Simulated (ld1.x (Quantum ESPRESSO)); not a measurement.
# Sm: generating and testing an RRKJ potential, part 2 of 2

Do these settings give a usable potential? It is generated, then checked for transferability, scattering, ghosts and hardness.

ld1.x (Quantum ESPRESSO) 7.5; LDA (PW92), scalar-relativistic. Step numbers count through all parts.

## Step 3: Testing the new file in other configurations

The input, Sm.test.in:

```
 &input
   title='Sm', zed=62., rel=1, dft='PW', iswitch=2,
   config='[Xe] 4f6 5d0 6s2 6p0'
 /
 &test
   file_pseudo='Sm.UPF', nconf=10,
   configts(1)='4f6 5s2 5p6 5d0 6s2 6p0',
   configts(2)='4f6 5s2 5p6 5d0 6s1 6p0',
   configts(3)='4f6 5s2 5p6 5d0 6s0 6p0',
   configts(4)='4f5 5s2 5p6 5d0 6s0 6p0',
   configts(5)='4f6 5s2 5p6 5d0 6s1 6p1',
   configts(6)='4f7 5s2 5p6 5d0 6s0 6p0',
   configts(7)='4f6 5s1 5p6 5d0 6s2 6p0',
   configts(8)='4f5 5s2 5p6 5d1 6s1 6p0',
   configts(9)='4f6 5s2 5p6 5d0 6s2 6p0', lsdts(9)=1,
   configts(10)='4f6 5s2 5p6 5d0 6s1 6p0', lsdts(10)=1
 /
```

Started as:

```
ld1.x < Sm.test.in > Sm.test.out
```

Sm.test.out, the pseudopotential blocks, each with the warnings that came before it:

```text
     Warning: n=1, l=0 expected 0 nodes, found 1
     Warning: n=4, l=3 expected 0 nodes, found 1
     ---------------------- Testing the pseudopotential ----------------------

     Sm
     scalar relativistic calculation

     atomic number is 62.00   valence charge is 16.00
     dft =PW   lsd =0 sic =0 latt =0  beta=0.20 tr2=1.0E-14
     mesh =1259 r(mesh) =  99.27220 xmin = -7.00 dx = 0.01250

     n l     nl             e AE (Ry)        e PS (Ry)    De AE-PS (Ry)
     4 3     4F   1( 6.00)       -0.19604       -0.19604        0.00000
     1 0     5S   1( 2.00)       -3.18934       -3.18934       -0.00000
     2 1     5P   1( 6.00)       -1.71424       -1.71424       -0.00000
     3 2     5D   1( 0.00)       -0.13471       -0.13471        0.00000
     2 0     6S   1( 2.00)       -0.27352       -0.31440        0.04089  !
     3 1     6P   1( 0.00)       -0.09224       -0.09144       -0.00079

     eps = 3.7E-15  iter = 21

     Etot =  -20839.994721 Ry,  -10419.997361 Ha, -283542.572859 eV
     Etotps =  -160.187612 Ry,     -80.093806 Ha,   -2179.463488 eV

     Ekin =     125.640963 Ry,      62.820481 Ha,    1709.432384 eV
     Encl =    -318.160538 Ry,    -159.080269 Ha,   -4328.794645 eV
     Ehrt =     147.343761 Ry,      73.671880 Ha,    2004.713991 eV
     Ecxc =     -18.043689 Ry,      -9.021845 Ha,    -245.496897 eV
     Epseu=     -96.968108 Ry,     -48.484054 Ha,   -1319.318322 eV

     ---------------------- End of pseudopotential test ----------------------

     ---------------------- Testing the pseudopotential ----------------------

     Sm
     [...]
     n l     nl             e AE (Ry)        e PS (Ry)    De AE-PS (Ry)
     4 3     4F   1( 6.00)       -0.64991       -0.69425        0.04434  !
     1 0     5S   1( 2.00)       -3.64799       -3.68676        0.03878  !
     2 1     5P   1( 6.00)       -2.17118       -2.20722        0.03604  !
     3 2     5D   1( 0.00)       -0.54655       -0.57108        0.02453  !
     2 0     6S   1( 1.00)       -0.63774       -0.71303        0.07530  !
     3 1     6P   1( 0.00)       -0.40041       -0.40791        0.00750  !

     eps = 2.7E-15  iter = 17

     Etot =  -20839.543001 Ry,  -10419.771500 Ha, -283536.426893 eV
     Etotps =  -159.678746 Ry,     -79.839373 Ha,   -2172.540016 eV
     dEtot_ae =       0.451720 Ry
     dEtot_ps =       0.508866 Ry,   Delta E=      -0.057146 Ry

     [...]
     ---------------------- End of pseudopotential test ----------------------

     ---------------------- Testing the pseudopotential ----------------------

     Sm
     [...]
     n l     nl             e AE (Ry)        e PS (Ry)    De AE-PS (Ry)
     4 3     4F   1( 6.00)       -1.17610       -1.29532        0.11922  !
     1 0     5S   1( 2.00)       -4.18038       -4.28097        0.10059  !
     2 1     5P   1( 6.00)       -2.69903       -2.79008        0.09105  !
     3 2     5D   1( 0.00)       -1.01256       -1.07635        0.06379  !
     2 0     6S   1( 0.00)       -1.01339       -1.15098        0.13760  !
     3 1     6P   1( 0.00)       -0.71104       -0.74060        0.02957  !

     eps = 7.8E-15  iter = 16

     Etot =  -20838.713284 Ry,  -10419.356642 Ha, -283525.138017 eV
     Etotps =  -158.747224 Ry,     -79.373612 Ha,   -2159.866020 eV
     dEtot_ae =       1.281437 Ry
     dEtot_ps =       1.440387 Ry,   Delta E=      -0.158950 Ry

     [...]
     ---------------------- End of pseudopotential test ----------------------

     Warning: n=2, l=1 expected 0 nodes, found 1
     ---------------------- Testing the pseudopotential ----------------------

     Sm
     [...]
     n l     nl             e AE (Ry)        e PS (Ry)    De AE-PS (Ry)
     4 3     4F   1( 5.00)       -2.40753       -2.49723        0.08970  !
     1 0     5S   1( 2.00)       -5.24277       -5.37958        0.13681  !
     2 1     5P   1( 6.00)       -3.69006       -3.80678        0.11672  !
     3 2     5D   1( 0.00)       -1.80996       -1.87937        0.06941  !
     2 0     6S   1( 0.00)       -1.61237       -1.88542        0.27305  !
     3 1     6P   1( 0.00)       -1.22549       -1.26752        0.04204  !

     eps = 9.9E-15  iter = 16

     Etot =  -20836.937715 Ry,  -10418.468857 Ha, -283500.980169 eV
     Etotps =  -156.863211 Ry,     -78.431605 Ha,   -2134.232709 eV
     dEtot_ae =       3.057006 Ry
     dEtot_ps =       3.324401 Ry,   Delta E=      -0.267395 Ry

     [...]
     ---------------------- End of pseudopotential test ----------------------

     ---------------------- Testing the pseudopotential ----------------------

     Sm
     [...]
     n l     nl             e AE (Ry)        e PS (Ry)    De AE-PS (Ry)
     4 3     4F   1( 6.00)       -0.29082       -0.33425        0.04343  !
     1 0     5S   1( 2.00)       -3.28719       -3.32468        0.03749  !
     2 1     5P   1( 6.00)       -1.81086       -1.84480        0.03394  !
     3 2     5D   1( 0.00)       -0.20779       -0.22929        0.02150  !
     2 0     6S   1( 1.00)       -0.32821       -0.39180        0.06358  !
     3 1     6P   1( 1.00)       -0.13527       -0.14585        0.01058  !

     eps = 1.0E-15  iter = 17

     Etot =  -20839.808033 Ry,  -10419.904016 Ha, -283540.032833 eV
     Etotps =  -159.954130 Ry,     -79.977065 Ha,   -2176.286802 eV
     dEtot_ae =       0.186689 Ry
     dEtot_ps =       0.233482 Ry,   Delta E=      -0.046794 Ry

     [...]
     ---------------------- End of pseudopotential test ----------------------

     ---------------------- Testing the pseudopotential ----------------------

     Sm
     [...]
     n l     nl             e AE (Ry)        e PS (Ry)    De AE-PS (Ry)
     4 3     4F   1( 7.00)       -0.25537       -0.31820        0.06282  !
     1 0     5S   1( 2.00)       -3.32837       -3.36244        0.03407  !
     2 1     5P   1( 6.00)       -1.89397       -1.93131        0.03735  !
     3 2     5D   1( 0.00)       -0.39124       -0.42296        0.03171  !
     2 0     6S   1( 0.00)       -0.53344       -0.58927        0.05583  !
     3 1     6P   1( 0.00)       -0.32454       -0.33457        0.01003  !

     eps = 7.6E-15  iter = 26

     Etot =  -20839.393562 Ry,  -10419.696781 Ha, -283534.393671 eV
     Etotps =  -159.524901 Ry,     -79.762451 Ha,   -2170.446853 eV
     dEtot_ae =       0.601159 Ry
     dEtot_ps =       0.662710 Ry,   Delta E=      -0.061551 Ry

     [...]
     ---------------------- End of pseudopotential test ----------------------

     ---------------------- Testing the pseudopotential ----------------------

     Sm
     [...]
     n l     nl             e AE (Ry)        e PS (Ry)    De AE-PS (Ry)
     4 3     4F   1( 6.00)       -1.05630       -1.03032       -0.02598  !
     1 0     5S   1( 1.00)       -4.02504       -3.99167       -0.03336  !
     2 1     5P   1( 6.00)       -2.50670       -2.47805       -0.02865  !
     3 2     5D   1( 0.00)       -0.74888       -0.72864       -0.02025  !
     2 0     6S   1( 2.00)       -0.74574       -0.82568        0.07994  !
     3 1     6P   1( 0.00)       -0.47050       -0.46162       -0.00888  !

     eps = 9.2E-15  iter = 21

     Etot =  -20836.401243 Ry,  -10418.200621 Ha, -283493.681096 eV
     Etotps =  -156.607438 Ry,     -78.303719 Ha,   -2130.752738 eV
     dEtot_ae =       3.593478 Ry
     dEtot_ps =       3.580174 Ry,   Delta E=       0.013304 Ry

     [...]
     ---------------------- End of pseudopotential test ----------------------

     ---------------------- Testing the pseudopotential ----------------------

     Sm
     [...]
     n l     nl             e AE (Ry)        e PS (Ry)    De AE-PS (Ry)
     4 3     4F   1( 5.00)       -1.06290       -1.04612       -0.01678  !
     1 0     5S   1( 2.00)       -3.90558       -3.95126        0.04568  !
     2 1     5P   1( 6.00)       -2.37833       -2.41259        0.03427  !
     3 2     5D   1( 1.00)       -0.64186       -0.65371        0.01185  !
     2 0     6S   1( 1.00)       -0.68239       -0.79065        0.10826  !
     3 1     6P   1( 0.00)       -0.42644       -0.43056        0.00412

     eps = 3.2E-15  iter = 22

     Etot =  -20839.284708 Ry,  -10419.642354 Ha, -283532.912640 eV
     Etotps =  -159.423243 Ry,     -79.711622 Ha,   -2169.063722 eV
     dEtot_ae =       0.710013 Ry
     dEtot_ps =       0.764369 Ry,   Delta E=      -0.054356 Ry

     [...]
     ---------------------- End of pseudopotential test ----------------------

     ---------------------- Testing the pseudopotential ----------------------

     Sm
     [...]
     n l     nl             e AE (Ry)        e PS (Ry)    De AE-PS (Ry)
     4 3     4F   1( 6.00)       -0.27991       -0.41693        0.13702  !
     1 0     5S   1( 1.00)       -3.25288       -3.32040        0.06751  !
     2 1     5P   1( 3.00)       -1.76350       -1.80848        0.04499  !
     3 2     5D   1( 0.00)       -0.15078       -0.15672        0.00594  !
     2 0     6S   1( 1.00)       -0.28025       -0.33984        0.05958  !
     3 1     6P   1( 0.00)       -0.09521       -0.09819        0.00298
     4 3     4F   2( 0.00)       -0.00373       -0.00112       -0.00261
     1 0     5S   2( 1.00)       -3.06394       -2.93083       -0.13312  !
     2 1     5P   2( 3.00)       -1.62012       -1.54340       -0.07672  !
     3 2     5D   2( 0.00)       -0.10895       -0.11250        0.00355
     2 0     6S   2( 1.00)       -0.26252       -0.27803        0.01551  !
     3 1     6P   2( 0.00)       -0.08830       -0.08882        0.00052

     eps = 8.2E-15  iter = 30

     Etot =  -20840.414682 Ry,  -10420.207341 Ha, -283548.286717 eV
     Etotps =  -161.191800 Ry,     -80.595900 Ha,   -2193.126166 eV
     dEtot_ae =      -0.419961 Ry
     dEtot_ps =      -1.004188 Ry,   Delta E=       0.584227 Ry

     [...]
     ---------------------- End of pseudopotential test ----------------------

     ---------------------- Testing the pseudopotential ----------------------

     Sm
     [...]
     n l     nl             e AE (Ry)        e PS (Ry)    De AE-PS (Ry)
     4 3     4F   1( 6.00)       -0.73548       -0.89739        0.16190  !
     1 0     5S   1( 1.00)       -3.71039       -3.79809        0.08770  !
     2 1     5P   1( 3.00)       -2.22020       -2.28310        0.06290  !
     3 2     5D   1( 0.00)       -0.57528       -0.59296        0.01769  !
     2 0     6S   1( 1.00)       -0.66294       -0.74950        0.08656  !
     3 1     6P   1( 0.00)       -0.41891       -0.42344        0.00452
     4 3     4F   2( 0.00)       -0.45177       -0.20195       -0.24983  !
     1 0     5S   2( 1.00)       -3.51664       -3.39768       -0.11895  !
     2 1     5P   2( 3.00)       -2.06792       -2.00544       -0.06248  !
     3 2     5D   2( 0.00)       -0.48758       -0.50116        0.01358  !
     2 0     6S   2( 0.00)       -0.58637       -0.61594        0.02958  !
     3 1     6P   2( 0.00)       -0.36005       -0.35980       -0.00025

     eps = 7.1E-15  iter = 15

     Etot =  -20839.989850 Ry,  -10419.994925 Ha, -283542.506583 eV
     Etotps =  -160.745171 Ry,     -80.372585 Ha,   -2187.049462 eV
     dEtot_ae =       0.004871 Ry
     dEtot_ps =      -0.557559 Ry,   Delta E=       0.562430 Ry

     [...]
     ---------------------- End of pseudopotential test ----------------------
```

Energies count from the reference configuration 4f6 5s2 5p6 5d0 6s2 6p0; the error is all-electron less pseudo. Spin-polarised rows fill open shells by Hund's rule and count from the unpolarised reference. A star marks tests that logged a warning.

| valence configuration | charge | ΔE all-electron (eV) | error AE − PS (meV) |
| --- | --- | --- | --- |
| 4f6 5s2 5p6 5d0 6s1 6p0 | +1 | 6.146 | -778 |
| 4f6 5s2 5p6 5d0 6s0 6p0 | +2 | 17.435 | -2163 |
| 4f5 5s2 5p6 5d0 6s0 6p0 * | +3 | 41.593 | -3638 |
| 4f6 5s2 5p6 5d0 6s1 6p1 | 0 | 2.540 | -637 |
| 4f7 5s2 5p6 5d0 6s0 6p0 | +1 | 8.179 | -837 |
| 4f6 5s1 5p6 5d0 6s2 6p0 | +1 | 48.892 | +181 |
| 4f5 5s2 5p6 5d1 6s1 6p0 | +1 | 9.660 | -740 |
| 4f6 5s2 5p6 5d0 6s2 6p0 (spin-polarised) | 0 | -5.714 | +7949 |
| 4f6 5s2 5p6 5d0 6s1 6p0 (spin-polarised) | +1 | 0.066 | +7652 |

## Step 4: Scattering by logarithmic derivatives

Taken from the files of the generation run. The phase is arctan(r·u′/u) with u = r·R, unwrapped, with energies in Ry. A pole is an energy at which the radial function vanishes at the test radius. The pseudo phase is shifted by a multiple of π to meet the all-electron one at the reference energy. Levels narrower than the energy grid can be missing from the poles. The last column is the largest difference on the grid between −1 and +1 Ry.

```tsv
channel	radius (bohr)	reference (Ry)	poles AE	poles PS	window around the reference with phases within 0.05 rad (Ry)	largest difference near zero (rad)
s	3.29	-3.19	-3.17, 1.67	-3.17, 0.91, 4.65	below -0.8	0.540
p	3.29	-1.71	-1.62, 2.74	-1.62, 2.71	below 4.6	0.035
d	3.29	-0.13	0.44, 4.68	0.45, 5.00	below 1.7	0.009
f	3.29	-0.20	-0.17, 2.78	-0.17, 3.37	below 0.7	0.166
```

Phases (rad) along the scan:

| E (Ry) | s AE | s PS | p AE | p PS |
| --- | --- | --- | --- | --- |
| -5.00 | 1.421 | 1.421 | 1.426 | 1.426 |
| -4.48 | 1.410 | 1.410 | 1.416 | 1.416 |
| -3.96 | 1.394 | 1.394 | 1.404 | 1.404 |
| -3.44 | 1.353 | 1.353 | 1.387 | 1.387 |
| -2.92 | -1.741 | -1.742 | 1.363 | 1.363 |
| -2.40 | -1.787 | -1.788 | 1.317 | 1.317 |
| -1.88 | -1.832 | -1.834 | 0.976 | 0.977 |
| -1.36 | -1.904 | -1.911 | -1.735 | -1.734 |
| -0.84 | -2.061 | -2.097 | -1.842 | -1.841 |
| -0.32 | -2.626 | -3.003 | -1.972 | -1.969 |
| 0.20 | -4.072 | -4.380 | -2.309 | -2.295 |
| 0.72 | -4.508 | -4.660 | -3.571 | -3.536 |
| 1.24 | -4.647 | -4.792 | -4.359 | -4.352 |
| 1.76 | -4.723 | -4.942 | -4.566 | -4.565 |
| 2.28 | -4.781 | -5.450 | -4.659 | -4.660 |
| 2.80 | -4.841 | -7.326 | -4.718 | -4.722 |
| 3.32 | -4.924 | -7.672 | -4.767 | -4.773 |
| 3.84 | -5.095 | -7.774 | -4.817 | -4.830 |
| 4.36 | -5.774 | -7.830 | -4.883 | -4.915 |
| 4.88 | -7.243 | -7.871 | -5.006 | -5.119 |

## Step 5: Plane-wave convergence, by spherical Bessel functions

This step uses the generator's waves and projectors in a separate script. Basis: spherical Bessel functions vanishing at 20 bohr, q² up to the cutoff; potential fixed at the reference.

All-electron valence levels (Ry): 5s -3.1893, 6s -0.2735, 5p -1.7142, 6p -0.0922, 5d -0.1347, 4f -0.1960. The lowest levels of each channel (Ry) by cutoff; the last column sums, over occupied levels, occupation times the distance from the level at 400 Ry. A positive value at high cutoff is not a bound level.

| cutoff (Ry) | s #1 | s #2 | p #1 | p #2 | d #1 | f #1 | Σ f·Δε (mRy) |
| --- | --- | --- | --- | --- | --- | --- | --- |
| 8 | -3.1112 | -0.3117 | -1.6615 | -0.0871 | -0.1163 | 0.0940 | 2219.2 |
| 15 | -3.1708 | -0.3147 | -1.7142 | -0.0915 | -0.1348 | 0.0940 | 1777.9 |
| 21 | -3.1886 | -0.3147 | -1.7143 | -0.0915 | -0.1350 | 0.0940 | 1741.9 |
| 35 | -3.1893 | -0.3147 | -1.7143 | -0.0915 | -0.1350 | 0.0940 | 1740.5 |
| 45 | -3.1893 | -0.3147 | -1.7143 | -0.0915 | -0.1350 | 0.0940 | 1740.2 |
| 60 | -3.1894 | -0.3147 | -1.7143 | -0.0915 | -0.1350 | 0.0936 | 1738.0 |
| 80 | -3.1894 | -0.3147 | -1.7143 | -0.0915 | -0.1350 | -0.1817 | 86.3 |
| 110 | -3.1894 | -0.3147 | -1.7143 | -0.0915 | -0.1350 | -0.1948 | 8.0 |
| 140 | -3.1894 | -0.3147 | -1.7143 | -0.0915 | -0.1350 | -0.1959 | 1.3 |
| 160 | -3.1894 | -0.3147 | -1.7143 | -0.0915 | -0.1350 | -0.1960 | 0.7 |
| 200 | -3.1894 | -0.3147 | -1.7143 | -0.0915 | -0.1350 | -0.1960 | 0.2 |
| 400 | -3.1894 | -0.3147 | -1.7143 | -0.0915 | -0.1350 | -0.1961 | 0.0 |

The sum stays within 10 mRy from 110 Ry and within 1 mRy from 160 Ry. The sum leaves out empty levels, which can need more. Ghost test: no level below the all-electron spectrum of its channel (s, p, d, f tested).

## Step 6: Results

What follows sums up all 2 parts.

```
                                                quantity                                                                   value
               cutoffs for 10 and 1 mRy, occupied levels                                                       110 Ry and 160 Ry
                                            bound ghosts                                                              none found
                       largest miss of a reference level                                                            556 meV (6s)
         largest test error (AE − PS), unpolarised tests  -3638 meV, for 4f5 5s2 5p6 5d0 6s0 6p0 (one of 2 tests with a warning)
largest phase difference near zero energy, channels read                                                               0.540 rad
```

What this shows: Already in the reference configuration the 6s level is off by 556 meV; it has no partial wave or projector of its own. The worst unpolarised test, 4f5 5s2 5p6 5d0 6s0 6p0, is off by 3638 meV on 41.6 eV; by total energies transferability rates as poor. By its cutoff, 110 Ry for the looser tolerance, it is hard. The slowest occupied level is 4f: taken alone it needs 120 Ry to come within 1 mRy, against 21 Ry for 5s. It is free of bound ghosts as far as tested. Near zero energy the largest phase difference among the channels read is 0.54 rad, in the s channel. These are tests on the free atom; a crystal test is still owed.

Cost: the calculation behind this took 3.9 s of wall time on one thread of AMD EPYC 9R45. The machine was shared, so the time is rough.
